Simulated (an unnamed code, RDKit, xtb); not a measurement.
# [C2H8Si2]+: from the formula to a structure

Task: start from the formula [C2H8Si2]+ (charge +1, odd number of electrons), draw up candidate structures, narrow them down in stages, and characterise the one that lies lowest at 600 K.

The funnel: GFN2-xTB relaxations, single points with a density functional, relaxations at PBE0-D3(BJ)/def2-SVP, harmonic vibrations, and a last energy at a higher level. All values are calculated.

5 further runs of the same task are left out: 1 that didn't finish, 4 set aside as unsound or not needed.

**1. Candidates**

A program enumerates the bonding patterns with one Lewis structure each (two rings at most, one unusual centre or charged pair), with their diastereomers. O–O, O–halogen and N–halogen bonds and N–N–N chains are not drawn. That gives 28 candidates.

c001 [CH2+][CH][SiH2][SiH3]; c040 [CH2][SiH2][SiH2][CH2+]; c136 C[C]([SiH2+])[SiH3]; c150 C[Si](C)[SiH2+]; c163 [SiH2+][CH]C[SiH3]; c215 CC[SiH][SiH2+]; c246 C[SiH]C[SiH2+]; c335 [CH2]C[SiH+][SiH3]; c368 [CH2+][C]([SiH3])[SiH3]; c376 C[CH][SiH2][SiH2+]; c388 [CH2][SiH](C)[SiH2+]; c409 [CH2][Si+](C)[SiH3]; c426 [CH2][SiH+]C[SiH3]; c462 [CH2][SiH+][SiH2]C; c482 [SiH2]CC[SiH2+]; c519 [CH2][SiH2]C[SiH2+]; c645 [CH2+][SiH2][CH][SiH3]; c653 C[SiH2][CH][SiH2+]; c681 [SiH3][CH][CH+][SiH3]; c747 [CH2][C@H]([SiH2+])[SiH3]; c826 C[SiH][SiH+]C; c827 C[SiH+][CH][SiH3]; c831 [CH2]C[SiH2][SiH2+]; c869 CC([SiH2])[SiH2+]; c890 [CH2][SiH2][SiH+]C; c942 [SiH2+]C[CH][SiH3]; c974 C[CH][SiH+][SiH3]; c986 [CH2][SiH]([CH2+])[SiH3].

Candidates are built by distance geometry, with a force field where one applies, in up to four conformers (letters a to d). 3 starts with atoms placed at random are added, to find patterns that the rules miss.

**2. Cheap relaxation of all starts**

All 82 starts are relaxed the same way. One of them, c986a (enumerated, embedded by distance geometry and MMFF94), in full:

The input, start.xyz:

```xyz
12
c986a
C      1.597780     1.419667    -0.978499
C     -1.120245     0.532619    -0.497115
Si    -0.062869     1.941377    -0.513860
Si    -0.028634     3.026488     1.537798
H      2.118502     1.925873    -1.857542
H      2.103726     0.609416    -0.470273
H     -0.539750     2.906962    -1.536957
H     -2.067330     0.518898    -1.078578
H     -0.902090    -0.398258     0.098376
H      0.858767     4.214116     1.508193
H      0.518718     2.076962     2.599175
H     -1.384138     3.402465     1.945529
```

Run with:

```bash
$ xtb start.xyz --gfn 2 --opt --chrg 1 --uhf 1
```

The program printed, shortened:

```text
* xtb version 6.7.1
[...]
          :  # basis functions                  36          :
[...]
          :  # electrons                        23          :
[...]
          :  Hamiltonian                  GFN2-xTB          :
[...]
          :  net charge                          1          :
          :  unpaired electrons                  1          :
[...]
   *** convergence criteria satisfied after 20 iterations ***
[...]
   *** GEOMETRY OPTIMIZATION CONVERGED AFTER 61 ITERATIONS ***
[...]
   *** convergence criteria satisfied after 3 iterations ***
[...]
         ::                     SUMMARY                     ::
         :::::::::::::::::::::::::::::::::::::::::::::::::::::
         :: total energy             -11.302113298744 Eh    ::
         :: gradient norm              0.000802268533 Eh/a0 ::
         :: HOMO-LUMO gap              3.193328943468 eV    ::
         ::.................................................::
         :: SCC energy               -11.453842964228 Eh    ::
         :: -> isotropic ES            0.108093513115 Eh    ::
         :: -> anisotropic ES         -0.012601782168 Eh    ::
         :: -> anisotropic XC         -0.002063208310 Eh    ::
         :: -> dispersion             -0.006484832313 Eh    ::
         :: repulsion energy           0.151729665484 Eh    ::
         :: add. restraining           0.000000000000 Eh    ::
         :: total charge               1.000000000081 e     ::
         :::::::::::::::::::::::::::::::::::::::::::::::::::::
[...]
        12        1.0000           -0.5494515             -14.9513 (HOMO)
        13                         -0.4320989             -11.7580 (LUMO)
[...]
          | TOTAL ENERGY              -11.302113298744 Eh   |
          | GRADIENT NORM               0.000802268533 Eh/α |
          | HOMO-LUMO GAP               3.193328943468 eV   |
           -------------------------------------------------
[...]
```

**3. The minima found**

79 of the 82 relaxations converged; 41 ended on a minimum already found. 38 distinct structures remain, the lowest 22 here:

```
label   start               SMILES after     spin  energy (kcal/mol)           note
c150a   drawn            C[Si](C)[SiH2+]  doublet                0.0               
c826a   drawn              C[SiH][SiH+]C  doublet                0.0               
c215a   drawn             CC[SiH][SiH2+]  doublet                0.7               
c482a   drawn            [SiH2]CC[SiH2+]  doublet                6.3               
c163c   drawn         [SiH2+][CH]C[SiH3]  doublet                8.7               
c482b   drawn            [SiH2]CC[SiH2+]  doublet                9.3               
c246d   drawn             C[SiH]C[SiH2+]  doublet               11.2               
c869b   drawn          CC([SiH2])[SiH2+]  doublet               11.3               
c246b   drawn             C[SiH]C[SiH2+]  doublet               11.5               
c040c   drawn            [SiH2]CC[SiH2+]  doublet               12.1  bonds changed
c136b   drawn        C[C]([SiH2+])[SiH3]  doublet               14.3               
c974a   drawn          C[CH][SiH+][SiH3]  doublet               17.4               
c974b   drawn          C[CH][SiH+][SiH3]  doublet               17.5               
 c492  random    [CH3][SiH2][CH2][SiH] ‡  doublet               18.8               
c645b   drawn  [SiH3][CH]1[CH2][SiH2]1 ‡  doublet               20.2  bonds changed
c827b   drawn          C[SiH+][CH][SiH3]  doublet               21.8               
c827a   drawn          C[SiH+][CH][SiH3]  doublet               21.8               
c335b   drawn  [SiH3][SiH]1[CH2][CH2]1 ‡  doublet               22.3  bonds changed
c001b   drawn     [CH2+][CH][SiH2][SiH3]  doublet               22.7               
c653a   drawn         C[SiH2][CH][SiH2+]  doublet               23.4               
c681a   drawn      [SiH3][CH][CH+][SiH3]  doublet               24.6               
c376b   drawn         C[CH][SiH2][SiH2+]  doublet               26.2
```

‡ marks the bonded skeleton alone, with all bonds drawn single: no Lewis structure was assigned that passes a check against the bond lengths.

GFN2-xTB has no spin polarisation, so it can't rank spin states and is rough for open shells.

**4. Screening with a density functional**

A choice of the minima (the low ones first, few conformers of a pattern, up to a cap) and the lowest that fell apart get a single point at r2SCAN-D4/def2-SVP on the tight-binding geometry, and one at HF/STO-3G for comparison. Within 40 kcal/mol but not screened, among others: c040c, c335b, c001b, c653a, c681a, c376b, c409b, c426c, c426a, c462b and 11 more. The first, c150a:

The input, input.yaml:

```yaml
crystal:
  periodic: [false, false, false]
  atoms:
    - {symbol: C, position_ang: [-0.070079, 2.619061, -1.599767]}
    - {symbol: C, position_ang: [-0.134207, 0.035224, 0.216274]}
    - {symbol: Si, position_ang: [0.115664, 1.912784, 0.149206]}
    - {symbol: Si, position_ang: [0.510110, 3.179571, 1.979049]}
    - {symbol: H, position_ang: [0.568492, 2.088209, -2.305548]}
    - {symbol: H, position_ang: [-1.095584, 2.520347, -1.953852]}
    - {symbol: H, position_ang: [0.192908, 3.673306, -1.645490]}
    - {symbol: H, position_ang: [0.503784, -0.470600, -0.507869]}
    - {symbol: H, position_ang: [-1.163701, -0.230748, -0.018832]}
    - {symbol: H, position_ang: [0.093913, -0.372503, 1.198006]}
    - {symbol: H, position_ang: [0.631907, 2.622952, 3.322007]}
    - {symbol: H, position_ang: [0.712790, 4.623611, 1.926203]}
basis:
  gaussian: {orbitals: def2-SVP}
hamiltonian: {xc: {name: r2SCAN}, dispersion: d4}
magnetization: {spin_polarized: true, initial_magnetization: 1}
scf: {lower_state_search: off}
total_charge: 1
```

Run with:

```bash
$ dft run input.yaml --threads 2 --pin off --max-ram 4350MiB --events-out events.jsonl --progress --plain --runs-dir runs
```

The program printed, shortened:

```text
Warning: RAYON_NUM_THREADS=2 ignored (pool sized by the plan → 2); use --threads N
Functional definition: r2SCAN
  name "r2SCAN"
[...]
1172 factors; their error is unknown
[...]
mean field -17942.01849065 eV, -659.3570179943 hartree, gradient 4.5e-6 eV, S^2 0.757021; 0 other end points of the search recorded, 0 dependent functions left out
reference -17942.01850301 eV, -659.3570184485 hartree; 24, 23 occupied and 80, 81 virtual orbitals, 1172 factors
Total energy: -17942.07626251 eV, -659.3591410711 hartree
Checks for a lower state left out: stability, starts, cluster_reference, orbital_swaps, neighbouring_geometries, increment
```

It took 3.3 s on 2 threads of Arm Neoverse V1, shared host.

Relative energies in kcal/mol, each column from its lowest structure that stays in one piece:

```csv
label,SMILES,spin,GFN2-xTB,HF/STO-3G,r2SCAN-D4/def2-SVP
c150a,C[Si](C)[SiH2+],doublet,0.0,0.0,0.0
c826a,C[SiH][SiH+]C,doublet,0.0,1.9,0.4
c246d,C[SiH]C[SiH2+],doublet,11.2,20.8,7.6
c246b,C[SiH]C[SiH2+],doublet,11.5,21.2,10.7
c215a,CC[SiH][SiH2+],doublet,0.7,16.4,18.4
c482a,[SiH2]CC[SiH2+],doublet,6.3,21.4,23.0
c827a,C[SiH+][CH][SiH3],doublet,21.8,9.9,23.1
c827b,C[SiH+][CH][SiH3],doublet,21.8,9.8,23.2
c869b,CC([SiH2])[SiH2+],doublet,11.3,37.3,25.0
c492,[CH3][SiH2][CH2][SiH] ‡,doublet,18.8,12.1,26.4
c974b,C[CH][SiH+][SiH3],doublet,17.5,13.7,27.1
c974a,C[CH][SiH+][SiH3],doublet,17.4,14.6,28.3
c163c,[SiH2+][CH]C[SiH3],doublet,8.7,31.9,29.2
c645b,[SiH3][CH]1[CH2][SiH2]1 ‡,doublet,20.2,32.9,30.3
c136b,C[C]([SiH2+])[SiH3],doublet,14.3,25.5,33.6
c482b,[SiH2]CC[SiH2+],doublet,9.3,48.8,39.0
c560,[CH2][SiH3].[CH2][SiH] ‡,doublet,83.7,127.4,118.0
```

‡ marks the bonded skeleton alone, with all bonds drawn single: no Lewis structure was assigned that passes a check against the bond lengths.

Measured from c150a, GFN2-xTB misplaces c482b by 30 kcal/mol against r2SCAN-D4/def2-SVP, so minima dropped on its energies alone could hide the lowest isomer.

**5. A second chance for lost patterns**

Some ordinary bonding patterns rearranged or fell apart under GFN2-xTB. Their starts are relaxed at r2SCAN-D4/def2-SVP instead (label ending in r). The first, c335ar:

The input, input.yaml:

```yaml
crystal:
  periodic: [false, false, false]
  atoms:
    - {symbol: C, position_ang: [-2.434160, -1.598435, 1.166107]}
    - {symbol: C, position_ang: [-1.426170, -0.993519, 0.181243]}
    - {symbol: Si, position_ang: [-0.299505, 0.303000, 0.936216]}
    - {symbol: Si, position_ang: [1.026229, 1.158376, -0.722971]}
    - {symbol: H, position_ang: [-2.042936, -2.233055, 1.983218]}
    - {symbol: H, position_ang: [-3.462472, -1.382390, 1.058995]}
    - {symbol: H, position_ang: [-2.031946, -0.590208, -0.653381]}
    - {symbol: H, position_ang: [-0.857855, -1.814143, -0.221096]}
    - {symbol: H, position_ang: [0.508241, -0.283559, 2.021356]}
    - {symbol: H, position_ang: [1.796027, 0.041378, -1.380962]}
    - {symbol: H, position_ang: [1.914909, 2.240050, -0.237068]}
    - {symbol: H, position_ang: [0.189383, 1.706924, -1.857201]}
basis:
  gaussian:
    orbitals: def2-SVP
magnetization:
  spin_polarized: true
  initial_magnetization: 1
total_charge: 1
relax:
  f_tol: 0.01
hamiltonian:
  xc: r2scan
  dispersion: d4
```

Run with:

```bash
$ dft run input.yaml --threads 2 --pin off --max-ram 4350MiB --events-out events.jsonl --progress --plain --runs-dir runs
```

The program printed, shortened:

```text
Warning: RAYON_NUM_THREADS=2 ignored (pool sized by the plan → 2); use --threads N
[...]
Functional definition: r2SCAN
  name "r2SCAN"
[...]
1172 factors; their error is unknown
[...]
mean field -17939.36556726 eV, -659.2595248582 hartree, gradient 2.5e-5 eV, S^2 0.778167; 3 other end points of the search recorded, 0 dependent functions left out
[...]
reference -17939.36558003 eV, -659.2595253272 hartree; 24, 23 occupied and 80, 81 virtual orbitals, 1172 factors
[...]
Atom 7 at    -0.832504    -1.505554    -0.115343 Å, force     0.002112    -0.002420    -0.000953 eV/Å
Atom 8 at     0.479082    -0.457909     2.015845 Å, force    -0.002368    -0.001054    -0.000702 eV/Å
Atom 9 at     2.181502     0.148510    -1.304560 Å, force    -0.001552    -0.004458     0.002974 eV/Å
Atom 10 at     1.754808     2.333612    -0.218531 Å, force    -0.002262     0.003536     0.005569 eV/Å
Atom 11 at     0.208648     1.503020    -1.981798 Å, force    -0.004718    -0.000432    -0.000892 eV/Å
Dipole moment:    -0.310264    -0.280601     0.191101 e Å
```

Wall time 1.8 min (2 threads of Arm Neoverse V1, shared host).

Energies at r2SCAN-D4/def2-SVP after that relaxation, from the lowest structure of the screen (which was not relaxed at this level):

```
 label                        SMILES     spin  energy (kcal/mol)
c335ar            [CH2]C[SiH+][SiH3]  doublet               38.6
c747ar     [CH2][C@H]([SiH2+])[SiH3]  doublet               37.5
c040ar  [CH2][SiH]1[H][SiH2][CH2]1 ‡  doublet               17.6
```

‡ marks the bonded skeleton alone, with all bonds drawn single: no Lewis structure was assigned that passes a check against the bond lengths.

**6. Relaxing the best candidates**

6 candidates are relaxed at PBE0-D3(BJ)/def2-SVP (chosen among the lowest in one piece). The first, c150a:

The input, input.yaml:

```yaml
crystal:
  periodic: [false, false, false]
  atoms:
    - {symbol: C, position_ang: [-0.070079, 2.619061, -1.599767]}
    - {symbol: C, position_ang: [-0.134207, 0.035224, 0.216274]}
    - {symbol: Si, position_ang: [0.115664, 1.912784, 0.149206]}
    - {symbol: Si, position_ang: [0.510110, 3.179571, 1.979049]}
    - {symbol: H, position_ang: [0.568492, 2.088209, -2.305548]}
    - {symbol: H, position_ang: [-1.095584, 2.520347, -1.953852]}
    - {symbol: H, position_ang: [0.192908, 3.673306, -1.645490]}
    - {symbol: H, position_ang: [0.503784, -0.470600, -0.507869]}
    - {symbol: H, position_ang: [-1.163701, -0.230748, -0.018832]}
    - {symbol: H, position_ang: [0.093913, -0.372503, 1.198006]}
    - {symbol: H, position_ang: [0.631907, 2.622952, 3.322007]}
    - {symbol: H, position_ang: [0.712790, 4.623611, 1.926203]}
basis:
  gaussian:
    orbitals: def2-SVP
hamiltonian:
  xc: pbe0
  dispersion: d3bj
total_charge: 1
relax:
  f_tol: 0.003
magnetization:
  spin_polarized: true
  initial_magnetization: 1
```

Run with:

```bash
$ dft run input.yaml --threads 2 --pin off --max-ram 4350MiB --events-out events.jsonl --progress --plain --runs-dir runs
```

The program printed, shortened:

```text
Warning: RAYON_NUM_THREADS=2 ignored (pool sized by the plan → 2); use --threads N
[...]
Functional definition: PBE0
  name "PBE0"
[...]
1110 factors; integrals over basis functions are off by at most 5.8e-4 eV
[...]
mean field -17935.51611009 eV, -659.1180599164 hartree, gradient 5.0e-5 eV, S^2 0.754161; 0 other end points of the search recorded, 0 dependent functions left out
[...]
Atom 7 at     0.582875    -0.469819    -0.378162 Å, force    -0.000382     0.000408     0.000363 eV/Å
Atom 8 at    -1.152558    -0.226085    -0.095341 Å, force     0.000476    -0.000270     0.000352 eV/Å
Atom 9 at    -0.027545    -0.298965     1.299882 Å, force    -0.000228     0.000111    -0.000609 eV/Å
Atom 10 at     0.676175     2.492073     3.233327 Å, force     0.000028    -0.000209     0.000187 eV/Å
Atom 11 at     0.731240     4.588448     1.763924 Å, force     0.000094     0.000181    -0.000130 eV/Å
Dipole moment:     0.011561     0.031053     0.044802 e Å
```

Run time: 39 s. Hardware: 2 threads of Arm Neoverse V1, shared host.

Energy change by step (eV): 0.0000, -0.1345, -0.1539, -0.1555, -0.1558, -0.1560, -0.1562, -0.1563, -0.1563, -0.1564, -0.1564.

After the run. Bond lengths: C1–Si3 1.842 Å, C2–Si3 1.842 Å, Si3–Si4 2.246 Å, C1–H5 1.104 Å, C1–H6 1.104 Å, C1–H7 1.099 Å, C2–H8 1.104 Å, C2–H9 1.104 Å, C2–H10 1.099 Å, Si4–H11 1.482 Å, Si4–H12 1.482 Å. Some angles: C1–Si3–C2 119.7°, C1–Si3–Si4 120.1°, C2–Si3–Si4 120.2°, Si3–C1–H5 109.3°, Si3–C1–H6 109.3°, Si3–C1–H7 112.9°, Si3–C2–H8 109.4°, Si3–C2–H9 109.3°, Si3–C2–H10 112.9°, Si3–Si4–H11 120.2°.

**7. After refinement**

```csv
label,spin,r2SCAN-D4/def2-SVP (kcal/mol),"PBE0-D3(BJ)/def2-SVP, relaxed (kcal/mol)",time,note
c150a,doublet,0.0,0.0,39 s,
c826a,doublet,0.4,0.7,35 s,
c246b,doublet,10.7,6.8,62 s,same minimum as c246d
c246d,doublet,7.6,6.8,37 s,rearranged to [CH3][SiH]1[CH2][SiH2]1 ‡
c215a,doublet,18.4,17.9,63 s,
c040ar,doublet,17.6,23.2,28 s,H-bridged
```

‡ marks the bonded skeleton alone, with all bonds drawn single: no Lewis structure was assigned that passes a check against the bond lengths.

c150a: Bond lengths: C1–Si3 1.842 Å, C2–Si3 1.842 Å, Si3–Si4 2.246 Å, C1–H5 1.104 Å, C1–H6 1.104 Å, C1–H7 1.099 Å, C2–H8 1.104 Å, C2–H9 1.104 Å, C2–H10 1.099 Å, Si4–H11 1.482 Å, Si4–H12 1.482 Å. Some angles: C1–Si3–C2 119.7°, C1–Si3–Si4 120.1°, C2–Si3–Si4 120.2°, Si3–C1–H5 109.3°, Si3–C1–H6 109.3°, Si3–C1–H7 112.9°, Si3–C2–H8 109.4°, Si3–C2–H9 109.3°, Si3–C2–H10 112.9°, Si3–Si4–H11 120.2°.

c826a: Bond lengths: C1–Si3 1.844 Å, C2–Si4 1.844 Å, Si3–Si4 2.240 Å, C1–H5 1.099 Å, C1–H6 1.104 Å, C1–H7 1.104 Å, Si3–H8 1.484 Å, Si4–H9 1.484 Å, C2–H10 1.099 Å, C2–H11 1.104 Å, C2–H12 1.104 Å. Some angles: C1–Si3–Si4 124.3°, C2–Si4–Si3 124.3°, C1–Si3–H8 119.4°, Si4–Si3–H8 116.3°, Si3–C1–H5 112.6°, Si3–C1–H6 109.3°, Si3–C1–H7 109.3°, C2–Si4–H9 119.4°, Si3–Si4–H9 116.3°, Si4–C2–H10 112.6°.

c246b: Bond lengths: C1–Si3 1.839 Å, C2–Si3 1.863 Å, C2–Si4 1.870 Å, C1–H5 1.101 Å, C1–H6 1.105 Å, C1–H7 1.100 Å, Si3–H8 1.480 Å, C2–H9 1.101 Å, C2–H10 1.101 Å, Si4–H11 1.478 Å, Si4–H12 1.479 Å. Some angles: C1–Si3–C2 121.7°, Si3–C2–Si4 86.8°, C1–Si3–H8 121.4°, C2–Si3–H8 115.9°, Si3–C1–H5 110.8°, Si3–C1–H6 108.7°, Si3–C1–H7 111.8°, Si3–C2–H9 113.9°, Si3–C2–H10 114.2°, Si4–C2–H9 113.1°. A long bond or contact: Si3–Si4 2.564 Å.

c246d: Bond lengths: C1–Si3 1.839 Å, C2–Si3 1.863 Å, C2–Si4 1.870 Å, C1–H5 1.101 Å, C1–H6 1.105 Å, C1–H7 1.100 Å, Si3–H8 1.480 Å, C2–H9 1.101 Å, C2–H10 1.101 Å, Si4–H11 1.479 Å, Si4–H12 1.478 Å. Some angles: C1–Si3–C2 121.7°, Si3–C2–Si4 86.8°, C1–Si3–H8 121.4°, C2–Si3–H8 115.9°, Si3–C1–H5 110.8°, Si3–C1–H6 108.7°, Si3–C1–H7 111.7°, Si3–C2–H9 114.2°, Si3–C2–H10 113.9°, Si4–C2–H9 113.1°. A long bond or contact: Si3–Si4 2.565 Å.

**8. Vibrations and thermal terms**

The lowest few in one piece go on as finalists (c215a, c040ar drop out). Harmonic vibrations at PBE0-D3(BJ)/def2-SVP test each finalist and give the zero-point energy and the thermal terms. The first, c150a:

The input, input.yaml:

```yaml
crystal:
  periodic: [false, false, false]
  atoms:
    - {symbol: C, position_ang: [-0.077873, 2.660354, -1.562357]}
    - {symbol: C, position_ang: [-0.146831, 0.051930, 0.265448]}
    - {symbol: Si, position_ang: [0.080624, 1.871953, 0.094937]}
    - {symbol: Si, position_ang: [0.548426, 3.124375, 1.899472]}
    - {symbol: H, position_ang: [0.653538, 2.207402, -2.254318]}
    - {symbol: H, position_ang: [-1.081820, 2.452061, -1.971798]}
    - {symbol: H, position_ang: [0.079747, 3.747487, -1.535626]}
    - {symbol: H, position_ang: [0.582875, -0.469819, -0.378162]}
    - {symbol: H, position_ang: [-1.152558, -0.226085, -0.095341]}
    - {symbol: H, position_ang: [-0.027545, -0.298965, 1.299882]}
    - {symbol: H, position_ang: [0.676175, 2.492073, 3.233327]}
    - {symbol: H, position_ang: [0.731240, 4.588448, 1.763924]}
basis:
  gaussian:
    orbitals: def2-SVP
total_charge: 1
magnetization:
  spin_polarized: true
  initial_magnetization: 1
hamiltonian:
  xc: {name: PBE0}
  dispersion: d3bj
scf:
  lower_state_search: "off"
phonons: {}
```

Run with:

```bash
$ dft run input.yaml --threads 2 --pin off --max-ram 4350MiB --events-out events.jsonl --progress --plain --runs-dir runs
```

The program printed, shortened:

```text
Warning: RAYON_NUM_THREADS=2 ignored (pool sized by the plan → 2); use --threads N
Functional definition: PBE0
  name "PBE0"
[...]
1113 factors; integrals over basis functions are off by at most 4.8e-4 eV
[...]
mean field -17935.66755220 eV, -659.1236253113 hartree, gradient 2.8e-6 eV, S^2 0.754117; 0 other end points of the search recorded, 0 dependent functions left out
[...]
Atom 11 at     0.731240     4.588448     1.763924 Å, force     0.000099     0.000192    -0.000135 eV/Å
Dipole moment:     0.011560     0.031053     0.044801 e Å
Vibrations: 67.48 82.41 139.40 180.25 198.59 257.13 374.07 466.19 484.04 681.51 706.93 706.97 735.84 834.09 855.17 895.52 1260.31 1266.40 1388.02 1388.09 1401.51 1407.63 2285.55 2329.53 3046.34 3048.59 3141.10 3142.56 3188.82 3188.88 cm⁻¹, zero-point energy 2.426923 eV
Checks for a lower state left out: stability, starts, cluster_reference, orbital_swaps, neighbouring_geometries, increment
```

Run time: 2.7 min. Hardware: 2 threads of Arm Neoverse V1, shared host.

**9. Zero-point energy and free-energy terms**

At 600 K and 1 atm, ideal gas, rigid rotor and harmonic oscillator:

```csv
label,SMILES,spin,point group,lowest mode (cm⁻¹),zero-point (kcal/mol),G − E (kcal/mol)
c150a,C[Si](C)[SiH2+],doublet,C2v,67,56.0,5.3
c826a,C[SiH][SiH+]C,doublet,C2v,93,56.3,6.1
c246d,[CH3][SiH]1[CH2][SiH2]1 ‡,doublet,C1,110,54.8,5.4
```

Chiral structures get −RT ln 2 for their mirror image.

‡ marks the bonded skeleton alone, with all bonds drawn single: no Lewis structure was assigned that passes a check against the bond lengths.

(Part 1 of 2 ends here.)
